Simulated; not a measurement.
# Zn3GeO: under pressure, part 2 of 4

This session takes Zn3GeO and sets out to follow cell and modes under pressure.

DFT PBEsol, scalar-relativistic, plane waves, PAW. This is a trial structure built by rule; it need not be a known or stable form of this composition.

**3. A further run, with the input changed**

Input file input.yaml:

```yaml
crystal:
  lattice:
    - [4.1280830617, 0.0, 0.0]
    - [0.0, 4.1280830617, 0.0]
    - [0.0, 0.0, 4.1280830617]
  atoms:
    - { symbol: Zn, position: [0.5, 0.5, 0.0] }
    - { symbol: Zn, position: [0.0, 0.5, 0.5] }
    - { symbol: Zn, position: [0.5, 0.0, 0.5] }
    - { symbol: Ge, position: [0.0, 0.0, 0.0] }
    - { symbol: O, position: [0.5, 0.5, 0.5] }
basis:
  ecutwfc: 420
kpoints:
  mp_grid: { grid: [8, 8, 8] }
hamiltonian:
  xc: pbesol
  hubbard: { sites: [{ species: Zn, l: f, u_eff: 30.0 }] }
scf:
  occupations: { method: fermi_dirac, width: 0.15 }
  max_iter: 100
output:
  forces: true
  eigenvalues: true
  stress: true
```

Command:

```console
$ dft run input.yaml --threads 1 --pin off --max-ram 3072MiB --backend cpu --events-out ev --progress --plain --runs-dir out
```

The program printed:

```text
Error: inconsistent input (hamiltonian.hubbard.sites[].l, hamiltonian.hubbard.sites[].shell): the file of Zn doesn't list 4f, and it can't be added: PBE doesn't bind the shell 4f of the free atom, whose level lies at +1.11 eV. Type an atom or ion with it (hamiltonian.pseudopotentials.projection_atoms), take another file or name another shell
```

Wall time 0.23 s (1 thread of Arm Neoverse V2, shared host); peak memory 0.081 GiB.

**4. Diagnosis**

The run ended at the input check. Its message: «inconsistent input (hamiltonian.hubbard.sites[].l, hamiltonian.hubbard.sites[].shell): the file of Zn doesn't list 4f, and it can't be added: PBE doesn't bind the shell 4f of the free atom, whose level lies at +1.11 eV ...»

In the input, hamiltonian.hubbard.sites is [{species: Zn, l: f, u_eff: 30.0}]. The Hubbard term names a species or shell that the system's potentials don't have.

The cure: delete hamiltonian.hubbard.sites.

**5. Relaxing again at 2 GPa, on a finer mesh**

What is minimised here is the enthalpy; the energy can go up as the cell is squeezed.

Input file input.yaml:

```yaml
crystal:
  lattice:
    - [4.1280830617, 0.0, 0.0]
    - [0.0, 4.1280830617, 0.0]
    - [0.0, 0.0, 4.1280830617]
  atoms:
    - { symbol: Zn, position: [0.5, 0.5, 0.0] }
    - { symbol: Zn, position: [0.0, 0.5, 0.5] }
    - { symbol: Zn, position: [0.5, 0.0, 0.5] }
    - { symbol: Ge, position: [0.0, 0.0, 0.0] }
    - { symbol: O, position: [0.5, 0.5, 0.5] }
basis:
  ecutwfc: 420
kpoints:
  mp_grid: { grid: [10, 10, 10] }
hamiltonian:
  xc: pbesol
scf:
  occupations: { method: fermi_dirac, width: 0.15 }
output:
  forces: true
  stress: true
  eigenvalues: true
relax:
  adjacent_minimum: "off"
  f_tol: 0.001
  max_steps: 60
  cell: { stress_tol: 0.02, p_target: 2.0 }
```

Command:

```console
$ dft run input.yaml --threads 1 --pin off --max-ram 3072MiB --backend cpu --events-out ev --progress --plain --runs-dir out
```

The program printed:

```text
Warning: RAYON_NUM_THREADS=1 ignored (pool sized by the plan → 1); use --threads N
band count auto-derived: 35 (N_el = 56.0; filled up to band 28; 34 by the electrons, moments and atoms)
[... 8 set-up lines as earlier in the session ...]
Crystal: 5 atoms, lattice volume = 70.347 Å³
Basis set: ecut = 420 eV, 1357 PW (Γ), exchange–correlation on 60×60×60 points (8 copies of the dense FFT grid, shifted against one another)
Bands: 35, of which v1, the nominal top of the filled ones, is band 28 counted from 1 (27 counted from 0)
[... 1 set-up line as earlier in the session ...]
Space group: Pm-3m (ITA 221), of the structure as read, at distance tolerance 4.1e-5 Å
k-points: 56 of 1000
[... 13 set-up lines as earlier in the session ...]
SCF iter   1: F=—  HF=-14655.090281 eV  |F-HF|=—  |Δ(HF+E_count)|=         —  Δρ=7.63e-3  dr2=3.79e-2  ethr=1.77e-3  ⟨swp⟩=6.5  Hψ=8729  notcnv=0
preconditioner: auto → Kerker (q_TF=auto, 2.627 Å⁻¹)  [metal: Δε(μ)=0.056 eV  Ē_g=14.461 eV  σ=0.150 eV  W_gap=0.09  n_scr=18 (ndim 8)  ℏωp=33.1 eV  f_vac=0.000  D(μ)=1.65/eV (n_scr^D=6)]
SCF iter   2: F=—  HF=-14655.082506 eV  |F-HF|=—  |Δ(HF+E_count)|=   7.77e-3  Δρ=3.02e-3  dr2=7.01e-3  ethr=6.76e-5  ⟨swp⟩=2.5  Hψ=3578  notcnv=0
SCF iter   3: F=—  HF=-14655.081234 eV  |F-HF|=—  |Δ(HF+E_count)|=   1.27e-3  Δρ=1.33e-3  dr2=1.69e-3  ethr=1.25e-5  ⟨swp⟩=2.0  Hψ=2973  notcnv=0
SCF iter   4: F=—  HF=-14655.080826 eV  |F-HF|=—  |Δ(HF+E_count)|=   4.07e-4  Δρ=5.86e-4  dr2=2.49e-4  ethr=3.02e-6  ⟨swp⟩=2.0  Hψ=2875  notcnv=0
SCF iter   5: F=—  HF=-14655.080770 eV  |F-HF|=—  |Δ(HF+E_count)|=   5.64e-5  Δρ=1.42e-4  dr2=1.47e-5  ethr=4.45e-7  ⟨swp⟩=2.3  Hψ=3050  notcnv=0
SCF iter   6: F=—  HF=-14655.080741 eV  |F-HF|=—  |Δ(HF+E_count)|=   2.88e-5  Δρ=4.29e-5  dr2=1.32e-6  ethr=2.63e-8  ⟨swp⟩=2.3  Hψ=3432  notcnv=0
SCF iter   7: F=—  HF=-14655.080741 eV  |F-HF|=—  |Δ(HF+E_count)|=   5.30e-7  Δρ=2.14e-5  dr2=2.96e-7  ethr=2.36e-9  ⟨swp⟩=2.0  Hψ=3537  notcnv=0
SCF iter   8: F=-14655.080741 eV  HF=-14655.080741 eV  |F-HF|=4.69e-8  |Δ(HF+E_count)|=   8.35e-8  Δρ=7.74e-6  dr2=2.86e-8  ethr=1.79e-10  ⟨swp⟩=5.2  Hψ=7647  notcnv=0
SCF 1 converged in 8 iterations: F = -14655.080741 eV  dr2 = 2.86e-8
relax step   1: F+E_penalty+E_count = -14655.08074057 eV  Δ(F+E_penalty+E_count) = +0.000e0 eV  max|allowed force component| = 2.230e-29 eV/Å  Δτ_max = 0.0000 Å  P = +1.964 GPa  Ω = 70.347 Å³  (8 SCF iters, dr2 threshold 1.00e-7 eV, accepted)
Crystal: 5 atoms, lattice volume = 70.330 Å³
[... 2 set-up lines as earlier in the session ...]
iter 1 solved again at ethr=1.19e-9 eV; its pass at ethr=3.10e-3 eV (dr2=6.65e-7 eV) is discarded
SCF iter   1: F=—  HF=-14655.080590 eV  |F-HF|=—  |Δ(HF+E_count)|=         —  Δρ=1.81e-5  dr2=6.31e-7  ethr=1.19e-9  ⟨swp⟩=2.0  Hψ=8794  notcnv=0
preconditioner: auto → Kerker (q_TF=auto, 2.627 Å⁻¹)  [metal: Δε(μ)=0.037 eV  Ē_g=14.530 eV  σ=0.150 eV  W_gap=0.06  n_scr=18 (ndim 8)  ℏωp=33.1 eV  f_vac=0.000  D(μ)=1.66/eV (n_scr^D=6)]
SCF iter   2: F=—  HF=-14655.080565 eV  |F-HF|=—  |Δ(HF+E_count)|=   2.58e-5  Δρ=1.15e-5  dr2=2.44e-7  ethr=1.13e-9  ⟨swp⟩=2.2  Hψ=3537  notcnv=0
SCF iter   3: F=—  HF=-14655.080565 eV  |F-HF|=—  |Δ(HF+E_count)|=   6.20e-8  Δρ=7.52e-6  dr2=7.23e-8  ethr=4.35e-10  ⟨swp⟩=2.1  Hψ=3247  notcnv=0
SCF iter   4: F=—  HF=-14655.080565 eV  |F-HF|=—  |Δ(HF+E_count)|=   2.13e-8  Δρ=2.66e-6  dr2=3.46e-9  ethr=1.29e-10  ⟨swp⟩=2.0  Hψ=3094  notcnv=0
SCF iter   5: F=-14655.080565 eV  HF=-14655.080565 eV  |F-HF|=8.80e-10  |Δ(HF+E_count)|=  2.86e-10  Δρ=1.18e-6  dr2=8.79e-10  ethr=5.72e-12  ⟨swp⟩=4.3  Hψ=6989  notcnv=0
SCF 2 converged in 5 iterations: F = -14655.080565 eV  dr2 = 8.79e-10
relax step   2: F+E_penalty+E_count = -14655.08056453 eV  Δ(F+E_penalty+E_count) = +1.760e-4 eV  max|allowed force component| = 1.064e-29 eV/Å  Δτ_max = 0.0000 Å  P = +1.990 GPa  Ω = 70.330 Å³  energy of the carried Pulay correction = +3.480e-5 eV  (5 SCF iters, dr2 threshold 3.21e-9 eV, accepted)
[... 1 set-up line as earlier in the session ...]
iter 1 solved again at ethr=7.02e-8 eV; its pass at ethr=3.10e-3 eV (dr2=3.93e-5 eV) is discarded
SCF iter   1: F=—  HF=-14655.080511 eV  |F-HF|=—  |Δ(HF+E_count)|=         —  Δρ=2.92e-6  dr2=1.66e-9  ethr=7.02e-8  ⟨swp⟩=2.7  Hψ=12878  notcnv=0
eigensolver tolerance schedule: the retry pair's looser diagonalisation over-reported the residual by 23649.07 of it (diagonalisation noise at 1.15 of the residual, at the tolerance the schedule requests for it); recorded, not acted on — ethr = c·dr2/N_el stays at c = 1.0e-1
SCF iter   2: F=—  HF=-14655.080486 eV  |F-HF|=—  |Δ(HF+E_count)|=   2.52e-5  Δρ=2.01e-6  dr2=1.13e-9  ethr=2.97e-12  ⟨swp⟩=3.2  Hψ=5250  notcnv=0
SCF iter   3: F=—  HF=-14655.080486 eV  |F-HF|=—  |Δ(HF+E_count)|=  1.76e-10  Δρ=7.51e-7  dr2=2.24e-10  ethr=2.02e-12  ⟨swp⟩=1.4  Hψ=2025  notcnv=0
SCF iter   4: F=—  HF=-14655.080486 eV  |F-HF|=—  |Δ(HF+E_count)|=  1.82e-11  Δρ=2.69e-7  dr2=4.02e-11  ethr=1.00e-12  ⟨swp⟩=2.6  Hψ=3238  notcnv=0
SCF iter   5: F=—  HF=-14655.080486 eV  |F-HF|=—  |Δ(HF+E_count)|=  1.09e-11  Δρ=1.75e-7  dr2=1.53e-11  ethr=1.00e-12  ⟨swp⟩=2.0  Hψ=2869  notcnv=0
SCF iter   6: F=-14655.080486 eV  HF=-14655.080486 eV  |F-HF|=9.09e-12  |Δ(HF+E_count)|=  5.46e-12  Δρ=8.86e-8  dr2=7.95e-12  ethr=1.00e-12  ⟨swp⟩=5.2  Hψ=8401  notcnv=0
SCF 3 converged in 6 iterations: F = -14655.080486 eV  dr2 = 7.95e-12
relax step   3: F+E_penalty+E_count = -14655.08048626 eV  Δ(F+E_penalty+E_count) = +7.827e-5 eV  max|allowed force component| = 1.536e-29 eV/Å  Δτ_max = 0.0000 Å  P = +1.990 GPa  Ω = 70.330 Å³  stress off target by 1.04e-2 GPa  SCF on the basis re-selected at this cell (its energy is not comparable with the rows above)  (6 SCF iters)
basis re-selected at this cell: Δ(F+E_penalty+E_count) = +7.827e-5 eV, ΔP = -0.000 GPa vs the last step (what re-selecting the basis moved, of the pressure what is left beyond the Pulay correction that the steps carried, after the strain that the cell walked since its last selection, with what the two solves' SCF thresholds leave and, on support functions, any second-order correction that the steps lacked; it is no measure of the basis error at this ecutwfc). This SCF's stress stands 1.04e-2 GPa from its target on what of the cell is left free (relax.cell.stress_tol is 2.00e-2 GPa) and its largest allowed force component is 1.54e-29 eV/Å (relax.f_tol is 1.00e-3 eV/Å): within both
SCF converged after 6 iterations
Free energy (F): -14655.080486 eV
Harris-Foulkes:  -14655.080486 eV  (|F-HF|=9.09e-12)
Internal energy: -14654.961443 eV  (E = F + TS)
E sigma→0 (E₀):  -14655.020965 eV
Entropy (-TS):   -0.119043 eV (-23.809 meV/atom)
Fermi energy:    11.070336 eV
--- Per-component energies (eV) ---
  E_band       = 41.583800
  E_kinetic    = 680.791811
  E_local      = -7102.073519  (includes V_loc(G=0)·N_el)
  E_nonlocal   = 2319.242588
  E_hartree    = 3001.249631
  E_xc         = -553.921287
  E_vxc        = -314.650843  (∫ρ·V_xc dr)
  E_paw        = -7508.141491  (= ΣΔE_a)
  E_vpaw       = -1544.226900  (= ΣTr[D̂ρ^β])
  E_aug_tail   = 0.001314  (compensation charges beyond the density's cutoff)
  E_ewald      = -5495.455780
  E_core_change = 3.345289  (= ΣΔE_core)
  E_smearing   = -0.119043  (= −TS)
  E_closure    = 0.000000  (closes the sum)
  Σ components = -14655.080486   (vs F -14655.080486, Δ=0.00e0)
--- Forces (eV/Å), atoms counted from 1 ---
  atom   1  Zn    -0.00000000     0.00000000     0.00000000
  atom   2  Zn     0.00000000     0.00000000    -0.00000000
  atom   3  Zn     0.00000000     0.00000000     0.00000000
  atom   4  Ge     0.00000000     0.00000000    -0.00000000
  atom   5  O      0.00000000     0.00000000     0.00000000
  max |Σ_I F_I| component: 1.79e-29 eV/Å
--- Stress (GPa, compression-positive) ---
        1.989573       0.000000       0.000000
        0.000000       1.989573      -0.000000
        0.000000      -0.000000       1.989573
  P = ⅓ Tr σ = 1.9896 GPa (19.896 kbar)
--- Band table (eV; the first three rows and the last of 56) ---
  k-point 0: bands = ["-13.0722", "-13.0722", "-13.0722", "-13.0712", "-13.0712", "-9.5817", "0.5414", "3.0964", "3.0964", "3.0964", "3.2241", "3.2241", "3.6446", "3.6446", "3.6446", "3.7842", "3.7842", "3.9290", "4.0335", "4.0335", "4.0335", "4.3138", "4.3138", "4.3138", "4.6852", "10.4722", "10.4722", "10.4722", "10.8293", "11.0846", "11.0846", "18.0011", "18.0011", "18.0011", "19.8022"]
  k-point 1: bands = ["-13.0723", "-13.0723", "-13.0722", "-13.0711", "-13.0707", "-9.5678", "0.5861", "3.0894", "3.0894", "3.1024", "3.2204", "3.2428", "3.4863", "3.6200", "3.6200", "3.6389", "3.7847", "3.8898", "3.8898", "3.9182", "4.0335", "4.1535", "4.5111", "4.5111", "5.0642", "9.3034", "10.5128", "10.5128", "11.1495", "11.1587", "12.2851", "17.3435", "17.5010", "17.5010", "19.4482"]
  k-point 2: bands = ["-13.0725", "-13.0725", "-13.0721", "-13.0710", "-13.0695", "-9.5311", "0.7022", "2.9428", "3.0688", "3.0688", "3.1186", "3.2231", "3.2951", "3.5290", "3.5290", "3.6233", "3.7627", "3.7627", "3.7857", "3.8871", "4.0335", "4.0383", "4.8098", "4.8098", "5.5004", "8.1558", "10.6233", "10.6233", "11.3451", "11.6757", "13.9629", "16.1645", "16.5723", "16.5723", "18.8131"]
  k-point 55: bands = ["-13.0751", "-13.0751", "-13.0751", "-13.0640", "-13.0640", "-9.1455", "1.5186", "1.5186", "1.5186", "2.0005", "3.4254", "3.4254", "3.4254", "3.5465", "3.5465", "3.5465", "3.7217", "3.7217", "3.9600", "3.9600", "3.9600", "5.3540", "5.9165", "5.9165", "5.9165", "7.0972", "7.0972", "7.0972", "12.7606", "12.7606", "12.7606", "15.0005", "20.5167", "20.5167", "20.5167"]
--- Relaxed structure (2 steps of the walk, 2 accepted, 1 SCFs on fresh bases) ---
  F+E_penalty+E_count = -14655.08048626 eV   max|allowed force component| = 1.536e-29 eV/Å   (the final SCF, on the basis selected at the relaxed cell)
  cell:  # Å, volume = 70.3299 Å³
    - [4.127748820285332, 0.0, 0.0]
    - [0.0, 4.127748820285332, -1.6049416203226965e-35]
    - [0.0, -1.6049416203226965e-35, 4.127748820285332]
  atoms:
    - { symbol: Zn, position: [0.5, 0.5, 7.59347996477135e-40] }
    - { symbol: Zn, position: [-1.6705655922495236e-38, 0.5, 0.5] }
    - { symbol: Zn, position: [0.5, 7.071428217192526e-39, 0.5] }
    - { symbol: Ge, position: [5.54324037428251e-38, -7.593479964770565e-40, 7.593479964770563e-40] }
    - { symbol: O, position: [0.5, 0.5, 0.5] }
```

Wall time 23 s (1 thread of Arm Neoverse V2, shared host); peak memory 0.42 GiB.

The steps of the relaxation:

| step | energy from step 1 (eV/cell) | largest force component (eV/Å) | pressure (GPa) | volume (Å³) |
| --- | --- | --- | --- | --- |
| 1 | 0.0000 | 0.0000 | 1.96 | 70.35 |
| 2 | 0.0002 | 0.0000 | 1.99 | 70.33 |
| 3 | 0.0003 | 0.0000 | 1.99 | 70.33 |

Step 1 is the start. Step 3 repeats the geometry before it on a plane-wave basis chosen anew for that cell, so its energy need not be comparable with the rows above.

«Before» is this run's own start.

|  | before | after | change |
| --- | --- | --- | --- |
| a (Å) | 4.128 | 4.128 | 0.0 % |
| b (Å) | 4.128 | 4.128 | 0.0 % |
| c (Å) | 4.128 | 4.128 | 0.0 % |
| volume (Å³/atom) | 14.07 | 14.07 | 0.0 % |
| shortest distance (Å) | 2.064 | 2.064 | 0.0 % |
| space group (0.01 Å) | Pm-3m | Pm-3m | same |

Forces and stress were held to the start's 48 operations: a distortion of lower symmetry was not tested.

**6. Phonons at Γ at 2 GPa**

Input file input.yaml:

```yaml
crystal:
  lattice:
    - [4.1277488203, 0.0, 0.0]
    - [0.0, 4.1277488203, 0.0]
    - [0.0, 0.0, 4.1277488203]
  atoms:
    - { symbol: Zn, position: [0.5, 0.5, 0.0] }
    - { symbol: Zn, position: [0.0, 0.5, 0.5] }
    - { symbol: Zn, position: [0.5, 0.0, 0.5] }
    - { symbol: Ge, position: [0.0, 0.0, 0.0] }
    - { symbol: O, position: [0.5, 0.5, 0.5] }
basis:
  ecutwfc: 420
kpoints:
  mp_grid: { grid: [10, 10, 10] }
hamiltonian:
  xc: pbesol
scf:
  occupations: { method: fermi_dirac, width: 0.15 }
output:
  eigenvalues: true
phonons:
  method: dfpt
  eigenvectors: true
```

Command:

```console
$ dft run input.yaml --threads 1 --pin off --max-ram 3072MiB --backend cpu --events-out ev --progress --plain --runs-dir out
```

The program printed (excerpt; [...] marks lines left out):

```text
Warning: RAYON_NUM_THREADS=1 ignored (pool sized by the plan → 1); use --threads N
band count auto-derived: 35 (N_el = 56.0; filled up to band 28; 34 by the electrons, moments and atoms)
zone centre: on kpoints.mp_grid the ground state, and the responses unless they are solved on pairs of k-points, stand on 216 of the mesh's 1000 k-points, reduced under 8 symmetry operations, with k and −k counted as one. Each operation leaves every solved displacement unchanged or reverses it
[...]
  k mesh reduced under 8 symmetry operations, with k and −k counted as one. Each operation leaves every solved displacement unchanged or reverses it
  ASR residual: 3.409e-4 → 0.000e0 eV/Å²; symmetrization residual: 5.082e-6 eV/Å²
  ASR residual per site (eV/Å²): 1.55e-5 1.55e-5 1.55e-5 4.09e-5 3.41e-4
  Γ frequencies (cm⁻¹): -141.67 -141.67 -141.67 -87.10 -87.10 -87.10 0.00 0.00 0.00 106.86 106.86 106.86 344.62 344.62 344.62
  non-analytic LO–TO correction: not included (Born effective charges unavailable; polar crystals: no LO–TO splitting at Γ)
```

Run time: 4.5 min. Hardware: 1 thread of Arm Neoverse V2, shared host; peak memory 2.1 GiB.

Optical levels at the zone centre, without the three acoustic modes (i: imaginary):

```
cm⁻¹    THz  modes
142i  4.25i      3
 87i  2.61i      3
 107   3.20      3
 345  10.33      3
```

**7. Elastic constants at 2 GPa**

input.yaml, as its differences from that of step 6:

```diff
@@ -20,5 +20,8 @@
 output:
+  forces: true
+  stress: true
   eigenvalues: true
-phonons:
-  method: dfpt
-  eigenvectors: true
+elastic:
+  mode: relaxed_ion
+  amplitude: 0.005
+  stencil: two_point
```

Command:

```console
$ dft run input.yaml --threads 1 --pin off --max-ram 3072MiB --backend cpu --events-out ev --progress --plain --runs-dir out
```

The program printed (excerpt; [...] marks lines left out):

```text
Warning: RAYON_NUM_THREADS=1 ignored (pool sized by the plan → 1); use --threads N
band count auto-derived: 36 (N_el = 56.0; filled up to band 28; 34 by the electrons, moments and atoms)
[...]
[... 3 set-up lines as earlier in the session ...]
[...]
     5.000e-3      -1.4530      -14655.0842840      10   94532   1406   relax 0 steps, max|allowed force component| 7.81e-30 eV/Å
  strain η (Voigt 23):  stress-route row diagonal C_44 = -16.37 GPa, energy-path curvature d²(F+E_count+ΔE)/dδ²/Ω₀ = -15.23 GPa
         δ    σ_23 (GPa)             F (eV)   n_scf  n_hpsi   n_pw
    -5.000e-3       0.0818      -14655.0805962      11  154301   1406   relax 0 steps, max|allowed force component| 4.07e-29 eV/Å
     5.000e-3      -0.0818      -14655.0805962      10  159438   1406   relax 0 steps, max|allowed force component| 5.36e-30 eV/Å
```

It took 1.9 min on 1 thread of Arm Neoverse V2, shared host; peak memory 0.65 GiB.

The cell stands under 2.0 GPa, so these are stress–strain coefficients at that pressure.

[end of part 2 of 4]
